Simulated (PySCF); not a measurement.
# IrN₆H₁₈ (+3): ligand-field states

What do calculations give for the ligand-field states of IrN₆H₁₈ (+3)?

Programs: PySCF 2.14.0, with routines of our own; each step states its level. All values are computed. Atoms count from 0.

## 1. The starting structure

25 atoms, charge 3, states of the metal's open shell are computed; geometry from: model geometry, bond lengths from ionic radii.

## 2. Ligand-field states: state-averaged CASSCF

Job settings and geometry (Å):

```
{"job": {"kind": "lf", "basis": {"metal": "x2c-TZVPall", "ligand": "x2c-SVPall"}, "nevpt": true}, "charge": 3, "metal": "Ir", "open_shell": "d6"}
Ir     0.000000     0.000000     0.000000
N      0.000000     0.000000     2.110000
H      0.942357     0.000000     2.500337
H     -0.471179     0.816105     2.500337
H     -0.471179    -0.816105     2.500337
N      0.000000     0.000000    -2.110000
H     -0.942357     0.000000    -2.500337
H      0.471179     0.816105    -2.500337
H      0.471179    -0.816105    -2.500337
N      2.110000     0.000000     0.000000
H      2.500337     0.942357     0.000000
H      2.500337    -0.471179     0.816105
H      2.500337    -0.471179    -0.816105
N     -2.110000     0.000000     0.000000
H     -2.500337    -0.942357     0.000000
H     -2.500337     0.471179     0.816105
H     -2.500337     0.471179    -0.816105
N      0.000000     2.110000     0.000000
H      0.000000     2.500337     0.942357
H      0.816105     2.500337    -0.471179
H     -0.816105     2.500337    -0.471179
N     -0.000000    -2.110000     0.000000
H     -0.000000    -2.500337    -0.942357
H      0.816105    -2.500337     0.471179
H     -0.816105    -2.500337     0.471179
```

With the program's defaults for keys left out, this is: state-averaged CASSCF of the metal d shell, SC-NEVPT2 on the averaged canonical orbitals, state-interaction spin-orbit coupling.

Launch:

```bash
> OMP_NUM_THREADS=1 python lf_run.py task.json out
```

This one command runs all jobs of the session in turn.

Output:

```text
basis functions 255, electrons 134, active (6e, 5o)
stage 1: DIIS on the effective Fock matrix, level shift 0.30
cycle   1  E = -18159.5867430816  dE = -1.816e+04  max|g| = 3.157e+00
cycle   2  E = -18161.8966836841  dE = -2.310e+00  max|g| = 1.178e+00
cycle   3  E = -18161.3449817724  dE =  5.517e-01  max|g| = 6.275e-01
cycle   4  E = -18162.4154419968  dE = -1.070e+00  max|g| = 1.717e-01
cycle   5  E = -18162.4864697159  dE = -7.103e-02  max|g| = 2.543e-02
cycle   6  E = -18162.4879867120  dE = -1.517e-03  max|g| = 1.578e-02
cycle   7  E = -18162.4884263179  dE = -4.396e-04  max|g| = 5.126e-03
cycle   8  E = -18162.4885064081  dE = -8.009e-05  max|g| = 1.535e-03
cycle   9  E = -18162.4885170555  dE = -1.065e-05  max|g| = 1.337e-03
cycle  10  E = -18162.4885225069  dE = -5.451e-06  max|g| = 5.103e-04
cycle  11  E = -18162.4885236651  dE = -1.158e-06  max|g| = 2.925e-04
cycle  12  E = -18162.4885239388  dE = -2.736e-07  max|g| = 1.602e-04
cycle  13  E = -18162.4885240050  dE = -6.627e-08  max|g| = 8.595e-05
cycle  14  E = -18162.4885240170  dE = -1.195e-08  max|g| = 4.446e-05
cycle  15  E = -18162.4885240193  dE = -2.266e-09  max|g| = 2.289e-05
cycle  16  E = -18162.4885240197  dE = -4.911e-10  max|g| = 1.124e-05
cycle  17  E = -18162.4885240199  dE = -1.237e-10  max|g| = 5.423e-06
converged average energy = -18162.4885240199

 mult deg   label        CASSCF/cm-1   NEVPT2/cm-1
   1   1   1Ag                 0.0           0.0
   3   1   3Ag             29718.3       37623.8
   3   2   3Eg             29878.4       37803.2
   3   1   3Ag             34693.4       41624.4
   3   2   3Eg             34864.6       41813.4
   1   1   1Ag             34943.4       42304.3
   1   2   1Eg             35098.0       42477.1
   1   1   1Ag             44465.7       50030.1
   1   2   1Eg             44609.9       50191.7
   5   1   5Ag             52192.0       68237.8
   5   2   5Eg             52558.2       68640.6
   3   2   3Eg             66209.5       79934.0
   3   1   3Ag             66347.5       80056.6
   3   1   3Ag             66371.2       80364.6
   3   2   3Eg             66618.4       80620.0
   3   2   3Eg             71469.7       83611.1
   3   1   3Ag             71534.5       83659.2
   3   2   3Eg             70355.5       84299.6
   3   2   3Eg             70667.1       84474.8
   3   1   3Ag             70847.3       84625.1
   1   1   1Ag             72614.3       85862.9
   1   2   1Eg             72871.4       86157.1
   1   2   1Eg             74361.8       87311.7
   1   1   1Ag             75492.9       88288.7
   1   1   1Ag             79888.3       91462.5
   1   2   1Eg             79989.2       91573.4
   1   1   1Ag             80220.2       91890.1
   1   2   1Eg             80440.2       92145.9
   1   1   1Ag             80745.8       92486.0
   3   1   3Ag             83903.0       93095.1
   3   2   3Eg             84139.5       93358.7
   3   1   3Ag             84476.6       97122.7
   1   2   1Eg             89145.7       99326.1
   1   2   1Eg             93102.3      102089.4
   1   1   1Ag             93320.2      102339.9
   1   2   1Eg            102101.0      111289.0
   5   2   5Eg             90967.4      111531.0
   1   1   1Ag            108372.8      117375.5
   3   2   3Eg            104837.4      123497.3
   3   1   3Ag            107879.7      126763.2
   3   2   3Eg            108051.5      126957.7
   3   2   3Eg            108757.8      127489.6
   3   1   3Ag            108957.0      127706.3
   3   1   3Ag            109663.1      128167.4
   3   2   3Eg            112136.2      129514.8
   3   1   3Ag            114573.4      130850.7
   1   2   1Eg            114928.4      132471.3
   1   1   1Ag            115092.8      132659.5
   1   1   1Ag            115047.2      132718.6
   1   1   1Ag            117324.9      134295.9
   1   2   1Eg            117537.3      134531.9
   1   2   1Eg            122249.7      135602.8
   1   1   1Ag            123840.7      136889.9
   3   1   3Ag            124379.7      139640.4
   3   2   3Eg            124613.3      139898.3
   3   2   3Eg            125316.2      140401.6
   3   1   3Ag            125467.1      140588.0
   1   2   1Eg            131054.7      145296.0
   1   1   1Ag            131236.0      145516.1
   1   1   1Ag            132233.8      147046.1

spin-orbit levels / cm-1
      0.00  x1  1Ag 0.95 3Eg 0.03
  35507.02  x2  3Eg 0.47 3Ag 0.26 3Eg 0.15
  36333.64  x1  3Ag 0.60 3Eg 0.27 3Eg 0.06
  36358.84  x2  3Eg 0.70 3Ag 0.17 1Eg 0.04
  36974.03  x2  3Eg 0.30 3Eg 0.26 1Eg 0.18
  37029.45  x1  3Eg 0.38 3Ag 0.25 1Ag 0.20
  41273.25  x1  3Eg 0.61 3Ag 0.27 1Ag 0.05
  41803.38  x1  3Eg 0.58 3Ag 0.18 1Ag 0.14
  41888.63  x2  3Ag 0.28 3Eg 0.26 3Eg 0.22
  43206.27  x2  3Eg 0.46 3Ag 0.28 3Eg 0.17
  44514.21  x2  3Eg 0.50 3Ag 0.42 3Eg 0.06
  44532.33  x1  3Eg 0.91 3Ag 0.05
  45370.90  x1  3Ag 0.52 1Ag 0.41 3Eg 0.05
  45479.00  x1  3Eg 0.72 1Ag 0.23 3Ag 0.03
  45552.77  x2  1Eg 0.64 3Eg 0.29 3Ag 0.05
  51292.90  x1  1Ag 0.93
  51443.55  x2  1Eg 0.93 3Eg 0.03
  66507.83  x1  5Eg 0.54 5Ag 0.41 3Ag 0.03
  66542.42  x2  5Eg 0.62 5Ag 0.32 3Ag 0.03
  69144.08  x2  5Ag 0.70 5Eg 0.26
  69371.05  x2  5Eg 0.79 5Ag 0.16
  69410.76  x1  5Eg 0.96
  71891.08  x1  5Ag 0.50 5Eg 0.43
  71906.50  x2  5Eg 0.49 5Ag 0.44
  71963.40  x2  5Eg 0.66 5Ag 0.27
  72091.91  x1  5Eg 0.92
  72095.99  x1  5Eg 0.89
  77808.57  x2  3Eg 0.35 3Ag 0.17 3Eg 0.14
  79770.65  x2  3Ag 0.36 3Eg 0.33 3Eg 0.17
  79821.23  x1  3Eg 0.51 3Eg 0.25 3Ag 0.14
```

Wall time 52 s (1 thread of Arm Neoverse V2, shared host); peak memory 0.78 GiB.

Warnings kept with the result: strongly covalent, metal-shell active space is small for this complex.

Key values:

| quantity | value |
| --- | --- |
| spin-orbit constant ζ | 3784 cm⁻¹ |

Powder susceptibility:

| T (K) | χT (cm³ K/mol) | μ(eff) |
| --- | --- | --- |
| 2 | 0.000 | 0.03 |
| 5 | 0.000 | 0.04 |
| 10 | 0.000 | 0.06 |
| 20 | 0.001 | 0.08 |
| 30 | 0.001 | 0.10 |
| 50 | 0.002 | 0.13 |
| 75 | 0.003 | 0.16 |
| 100 | 0.004 | 0.18 |
| 150 | 0.006 | 0.22 |
| 200 | 0.008 | 0.26 |
| 250 | 0.010 | 0.28 |
| 300 | 0.012 | 0.31 |

## 3. Ligand-field states: state-averaged CASSCF (bond length × 0.92)

Job settings and geometry (Å):

```
{"job": {"kind": "lf", "basis": {"metal": "x2c-TZVPall", "ligand": "x2c-SVPall"}, "nevpt": true, "reuse": true}, "charge": 3, "metal": "Ir", "open_shell": "d6"}
Ir     0.000000     0.000000     0.000000
N      0.000000     0.000000     1.941200
H      0.942357     0.000000     2.331537
H     -0.471179     0.816105     2.331537
H     -0.471179    -0.816105     2.331537
N      0.000000     0.000000    -1.941200
H     -0.942357     0.000000    -2.331537
H      0.471179     0.816105    -2.331537
H      0.471179    -0.816105    -2.331537
N      1.941200     0.000000     0.000000
H      2.331537     0.942357     0.000000
H      2.331537    -0.471179     0.816105
H      2.331537    -0.471179    -0.816105
N     -1.941200     0.000000     0.000000
H     -2.331537    -0.942357     0.000000
H     -2.331537     0.471179     0.816105
H     -2.331537     0.471179    -0.816105
N      0.000000     1.941200     0.000000
H      0.000000     2.331537     0.942357
H      0.816105     2.331537    -0.471179
H     -0.816105     2.331537    -0.471179
N     -0.000000    -1.941200     0.000000
H     -0.000000    -2.331537    -0.942357
H      0.816105    -2.331537     0.471179
H     -0.816105    -2.331537     0.471179
```

With the program's defaults for keys left out, this is: state-averaged CASSCF of the metal d shell, SC-NEVPT2 on the averaged canonical orbitals, state-interaction spin-orbit coupling.

Output:

```text
basis functions 255, electrons 134, active (6e, 5o)
start from the orbitals of the previous structure
stage 1: DIIS on the effective Fock matrix, level shift 0.30
cycle   1  E = -18144.7455841116  dE = -1.814e+04  max|g| = 2.075e+02
cycle   2  E = -18160.1852901740  dE = -1.544e+01  max|g| = 8.799e-01
cycle   3  E = -18161.7498777856  dE = -1.565e+00  max|g| = 3.843e-01
cycle   4  E = -18162.1638515334  dE = -4.140e-01  max|g| = 1.021e-01
cycle   5  E = -18162.1860473184  dE = -2.220e-02  max|g| = 2.603e-02
cycle   6  E = -18162.1878842666  dE = -1.837e-03  max|g| = 1.238e-02
cycle   7  E = -18162.1882869357  dE = -4.027e-04  max|g| = 7.157e-03
cycle   8  E = -18162.1884098574  dE = -1.229e-04  max|g| = 4.053e-03
cycle   9  E = -18162.1884480846  dE = -3.823e-05  max|g| = 2.089e-03
cycle  10  E = -18162.1884589778  dE = -1.089e-05  max|g| = 1.059e-03
cycle  11  E = -18162.1884616482  dE = -2.670e-06  max|g| = 5.140e-04
cycle  12  E = -18162.1884622390  dE = -5.909e-07  max|g| = 2.462e-04
cycle  13  E = -18162.1884623466  dE = -1.076e-07  max|g| = 1.180e-04
cycle  14  E = -18162.1884623659  dE = -1.923e-08  max|g| = 5.597e-05
cycle  15  E = -18162.1884623694  dE = -3.562e-09  max|g| = 2.679e-05
cycle  16  E = -18162.1884623701  dE = -6.585e-10  max|g| = 1.258e-05
cycle  17  E = -18162.1884623702  dE = -1.091e-10  max|g| = 5.911e-06
converged average energy = -18162.1884623702

 mult deg   label        CASSCF/cm-1   NEVPT2/cm-1
   1   1   1Ag                 0.0           0.0
   3   1   3Ag             48122.5       55413.3
   3   2   3Eg             48390.3       55694.9
   3   1   3Ag             53151.0       59118.1
   3   2   3Eg             53443.9       59426.5
   1   1   1Ag             52789.8       59564.4
   1   2   1Eg             53053.6       59840.8
   1   1   1Ag             62210.2       66745.8
   1   2   1Eg             62445.7       67001.8
   5   1   5Ag             89226.0      104391.4
   5   2   5Eg             89857.4      105042.3
   3   2   3Eg            102513.9      115283.1
   3   1   3Ag            102792.6      115451.5
   3   1   3Ag            102279.9      115464.7
   3   2   3Eg            102785.8      115878.2
   3   2   3Eg            107412.8      118609.9
   3   1   3Ag            107544.4      118664.5
   3   2   3Eg            106398.3      119328.2
   3   2   3Eg            106898.1      119668.8
   3   1   3Ag            107209.6      119979.1
   1   1   1Ag            107990.4      120446.2
   1   2   1Eg            108469.9      120943.2
   1   2   1Eg            110288.0      122243.3
   1   1   1Ag            111361.0      123168.3
   1   1   1Ag            115297.8      125878.7
   1   2   1Eg            115448.4      126016.3
   1   1   1Ag            116059.1      126377.3
   1   2   1Eg            116470.1      126844.7
   1   1   1Ag            116669.1      127047.5
   3   1   3Ag            119612.3      127094.8
   3   2   3Eg            120038.5      127530.0
   3   1   3Ag            120783.7      131687.3
   1   2   1Eg            124722.7      133358.1
   1   2   1Eg            128981.8      135830.9
   1   1   1Ag            129357.0      136230.7
   1   2   1Eg            138915.5      144151.7
   1   1   1Ag            145542.5      149727.6
   5   2   5Eg            146034.1      165292.4
   3   2   3Eg            158745.7      176212.8
   3   1   3Ag            161744.9      179426.0
   3   2   3Eg            162041.7      179744.4
   3   2   3Eg            162610.3      180131.5
   3   1   3Ag            162945.0      180465.6
   3   1   3Ag            163661.7      180833.6
   3   2   3Eg            165813.0      182032.6
   3   1   3Ag            167227.4      182860.4
   1   2   1Eg            168019.3      184664.6
   1   1   1Ag            168346.6      184887.9
   1   1   1Ag            168311.1      184946.0
   1   1   1Ag            170247.4      186257.5
   1   2   1Eg            170601.8      186620.8
   1   2   1Eg            173224.4      187576.0
   1   1   1Ag            175288.4      189262.4
   3   1   3Ag            177273.5      191082.5
   3   2   3Eg            177674.4      191493.5
   3   2   3Eg            178311.4      191849.0
   3   1   3Ag            178569.0      192151.8
   1   2   1Eg            183492.7      196330.4
   1   1   1Ag            183807.6      196690.0
   1   1   1Ag            185220.8      197952.3

spin-orbit levels / cm-1
      0.00  x1  1Ag 0.98
  53349.10  x2  3Eg 0.45 3Ag 0.29 3Eg 0.15
  54053.84  x1  3Ag 0.62 3Eg 0.25 3Eg 0.07
  54088.58  x2  3Eg 0.70 3Ag 0.18 3Ag 0.04
  54728.17  x2  3Eg 0.30 3Eg 0.29 1Eg 0.19
  54809.77  x1  3Eg 0.38 3Ag 0.26 1Ag 0.22
  58569.70  x1  3Eg 0.67 3Ag 0.27
  59171.79  x1  3Eg 0.61 3Ag 0.17 1Ag 0.14
  59306.42  x2  3Ag 0.28 3Eg 0.25 3Eg 0.22
  60490.45  x2  3Eg 0.44 3Ag 0.31 3Eg 0.17
  61601.70  x2  3Eg 0.53 3Ag 0.38 3Eg 0.07
  61615.34  x1  3Eg 0.91 3Ag 0.05
  62177.55  x1  1Ag 0.49 3Ag 0.49
  62394.70  x1  3Eg 0.78 1Ag 0.14 3Ag 0.07
  62469.34  x2  1Eg 0.63 3Eg 0.32 3Ag 0.04
  67829.08  x1  1Ag 0.94
  68070.48  x2  1Eg 0.94
 102348.65  x1  5Eg 0.51 5Ag 0.44
 102407.38  x2  5Eg 0.60 5Ag 0.35
 104702.92  x2  5Ag 0.74 5Eg 0.23
 105060.73  x2  5Eg 0.80 5Ag 0.17
 105162.13  x1  5Eg 0.97
 107360.71  x1  5Ag 0.51 5Eg 0.43
 107404.80  x2  5Eg 0.52 5Ag 0.42
 107518.82  x2  5Eg 0.72 5Ag 0.23
 107668.23  x1  5Eg 0.93
 107669.73  x1  5Eg 0.93
 112904.74  x2  3Eg 0.34 3Ag 0.18 3Eg 0.15
 114542.63  x2  3Ag 0.42 3Eg 0.32 3Eg 0.11
 114562.96  x1  3Eg 0.47 3Eg 0.33 3Ag 0.10
```

Run time: 39 s. Hardware: 1 thread of Arm Neoverse V2, shared host; peak memory 0.77 GiB.

Warnings kept with the result: an active orbital is not mainly the metal shell.

An active orbital is only 67 % metal, under the run's own bar for a metal shell, so levels, ζ, ground spin and magnetism of this run may not be those of the metal's shell and are not read here.

## 4. Ligand-field states: state-averaged CASSCF (bond length × 0.95)

Job settings and geometry (Å):

```
{"job": {"kind": "lf", "basis": {"metal": "x2c-TZVPall", "ligand": "x2c-SVPall"}, "nevpt": true, "reuse": true}, "charge": 3, "metal": "Ir", "open_shell": "d6"}
Ir     0.000000     0.000000     0.000000
N      0.000000     0.000000     2.004500
H      0.942357     0.000000     2.394837
H     -0.471179     0.816105     2.394837
H     -0.471179    -0.816105     2.394837
N      0.000000     0.000000    -2.004500
H     -0.942357     0.000000    -2.394837
H      0.471179     0.816105    -2.394837
H      0.471179    -0.816105    -2.394837
N      2.004500     0.000000     0.000000
H      2.394837     0.942357     0.000000
H      2.394837    -0.471179     0.816105
H      2.394837    -0.471179    -0.816105
N     -2.004500     0.000000     0.000000
H     -2.394837    -0.942357     0.000000
H     -2.394837     0.471179     0.816105
H     -2.394837     0.471179    -0.816105
N      0.000000     2.004500     0.000000
H      0.000000     2.394837     0.942357
H      0.816105     2.394837    -0.471179
H     -0.816105     2.394837    -0.471179
N     -0.000000    -2.004500     0.000000
H     -0.000000    -2.394837    -0.942357
H      0.816105    -2.394837     0.471179
H     -0.816105    -2.394837     0.471179
```

Level: state-averaged CASSCF of the metal d shell, SC-NEVPT2 on the averaged canonical orbitals, state-interaction spin-orbit coupling.

Output:

```text
basis functions 255, electrons 134, active (6e, 5o)
start from the orbitals of the previous structure
stage 1: DIIS on the effective Fock matrix, level shift 0.30
cycle   1  E = -18158.1082785765  dE = -1.816e+04  max|g| = 1.084e+02
cycle   2  E = -18162.2176981572  dE = -4.109e+00  max|g| = 4.296e-01
cycle   3  E = -18162.3196825327  dE = -1.020e-01  max|g| = 9.267e-02
cycle   4  E = -18162.3280381969  dE = -8.356e-03  max|g| = 2.977e-02
cycle   5  E = -18162.3299317699  dE = -1.894e-03  max|g| = 1.259e-02
cycle   6  E = -18162.3301992201  dE = -2.675e-04  max|g| = 7.618e-03
cycle   7  E = -18162.3302562191  dE = -5.700e-05  max|g| = 2.844e-03
cycle   8  E = -18162.3302711500  dE = -1.493e-05  max|g| = 1.445e-03
cycle   9  E = -18162.3302746847  dE = -3.535e-06  max|g| = 7.276e-04
cycle  10  E = -18162.3302755095  dE = -8.248e-07  max|g| = 3.579e-04
cycle  11  E = -18162.3302756971  dE = -1.877e-07  max|g| = 1.795e-04
cycle  12  E = -18162.3302757392  dE = -4.203e-08  max|g| = 8.655e-05
cycle  13  E = -18162.3302757472  dE = -8.065e-09  max|g| = 4.170e-05
cycle  14  E = -18162.3302757488  dE = -1.561e-09  max|g| = 1.963e-05
cycle  15  E = -18162.3302757491  dE = -2.947e-10  max|g| = 9.202e-06
converged average energy = -18162.3302757491

 mult deg   label        CASSCF/cm-1   NEVPT2/cm-1
   1   1   1Ag                 0.0           0.0
   3   1   3Ag             40398.3       47952.7
   3   2   3Eg             40625.2       48197.9
   3   1   3Ag             45431.8       51790.6
   3   2   3Eg             45677.4       52054.9
   1   1   1Ag             45295.2       52319.9
   1   2   1Eg             45516.9       52558.9
   1   1   1Ag             54811.1       59750.7
   1   2   1Eg             55012.1       59973.2
   5   1   5Ag             73640.9       89228.4
   5   2   5Eg             74168.3       89787.2
   3   2   3Eg             87277.7      100475.5
   3   1   3Ag             87496.4      100639.9
   3   1   3Ag             87185.7      100754.3
   3   2   3Eg             87581.8      101118.7
   3   2   3Eg             92315.0      103947.2
   3   1   3Ag             92420.9      104010.5
   3   2   3Eg             91249.4      104653.6
   3   2   3Eg             91691.0      104935.6
   3   1   3Ag             91954.8      105185.2
   1   1   1Ag             93117.1      105952.8
   1   2   1Eg             93506.9      106372.8
   1   2   1Eg             95213.2      107624.8
   1   1   1Ag             96309.2      108570.0
   1   1   1Ag            100438.0      111471.6
   1   2   1Eg            100573.8      111603.1
   1   1   1Ag            101054.7      111955.1
   1   2   1Eg            101389.3      112342.1
   1   1   1Ag            101616.1      112586.9
   3   1   3Ag            104682.9      112885.6
   3   2   3Eg            105034.0      113257.7
   3   1   3Ag            105646.0      117251.6
   1   2   1Eg            109840.8      119135.1
   1   2   1Eg            114041.2      121752.8
   1   1   1Ag            114355.6      122098.4
   1   2   1Eg            123819.3      130404.7
   1   1   1Ag            130419.6      136190.1
   5   2   5Eg            122897.4      142799.0
   3   2   3Eg            136103.7      154163.9
   3   1   3Ag            139102.2      157392.3
   3   2   3Eg            139349.9      157664.4
   3   2   3Eg            139979.0      158105.6
   3   1   3Ag            140262.0      158398.5
   3   1   3Ag            140984.1      158805.6
   3   2   3Eg            143267.9      160070.0
   3   1   3Ag            144994.5      161066.0
   1   2   1Eg            145676.8      162838.8
   1   1   1Ag            145947.9      163069.5
   1   1   1Ag            145916.2      163086.1
   1   1   1Ag            147992.7      164511.6
   1   2   1Eg            148294.5      164830.6
   1   2   1Eg            151499.5      165864.8
   1   1   1Ag            153392.5      167443.7
   3   1   3Ag            155038.0      169555.2
   3   2   3Eg            155373.6      169909.7
   3   2   3Eg            156053.7      170322.6
   3   1   3Ag            156270.8      170582.2
   1   2   1Eg            161460.5      174981.8
   1   1   1Ag            161724.5      175290.0
   1   1   1Ag            163068.2      176658.1

spin-orbit levels / cm-1
      0.00  x1  1Ag 0.97
  45866.72  x2  3Eg 0.46 3Ag 0.28 3Eg 0.15
  46612.98  x1  3Ag 0.62 3Eg 0.26 3Eg 0.07
  46645.05  x2  3Eg 0.70 3Ag 0.18 3Ag 0.04
  47291.13  x2  3Eg 0.29 3Eg 0.29 1Eg 0.19
  47364.00  x1  3Eg 0.38 3Ag 0.25 1Ag 0.21
  51289.35  x1  3Eg 0.65 3Ag 0.27 1Ag 0.03
  51876.05  x1  3Eg 0.60 3Ag 0.17 1Ag 0.14
  51993.66  x2  3Ag 0.28 3Eg 0.25 3Eg 0.22
  53230.16  x2  3Eg 0.45 3Ag 0.30 3Eg 0.17
  54416.96  x2  3Eg 0.52 3Ag 0.40 3Eg 0.06
  54434.23  x1  3Eg 0.91 3Ag 0.05
  55094.68  x1  3Ag 0.50 1Ag 0.48
  55268.09  x1  3Eg 0.76 1Ag 0.16 3Ag 0.06
  55344.56  x2  1Eg 0.63 3Eg 0.31 3Ag 0.04
  60898.38  x1  1Ag 0.94
  61107.68  x2  1Eg 0.94
  87276.63  x1  5Eg 0.52 5Ag 0.43
  87326.47  x2  5Eg 0.61 5Ag 0.34
  89734.03  x2  5Ag 0.73 5Eg 0.24
  90041.24  x2  5Eg 0.80 5Ag 0.17
  90120.75  x1  5Eg 0.97
  92426.60  x1  5Ag 0.51 5Eg 0.42
  92460.36  x2  5Eg 0.50 5Ag 0.43
  92553.48  x2  5Eg 0.71 5Ag 0.24
  92693.52  x1  5Eg 0.93
  92695.45  x1  5Eg 0.93
  98183.56  x2  3Eg 0.35 3Ag 0.18 3Eg 0.14
  99944.78  x2  3Ag 0.40 3Eg 0.33 3Eg 0.13
  99978.57  x1  3Eg 0.41 3Eg 0.38 3Ag 0.12
```

It took 36 s on 1 thread of Arm Neoverse V2, shared host; peak memory 0.77 GiB.

Warnings kept with the result: an active orbital is not mainly the metal shell.

An active orbital is only 69 % metal, under the run's own bar for a metal shell, so levels, ζ, ground spin and magnetism of this run may not be those of the metal's shell and are not read here.

(Continued in part 2 of 3.)
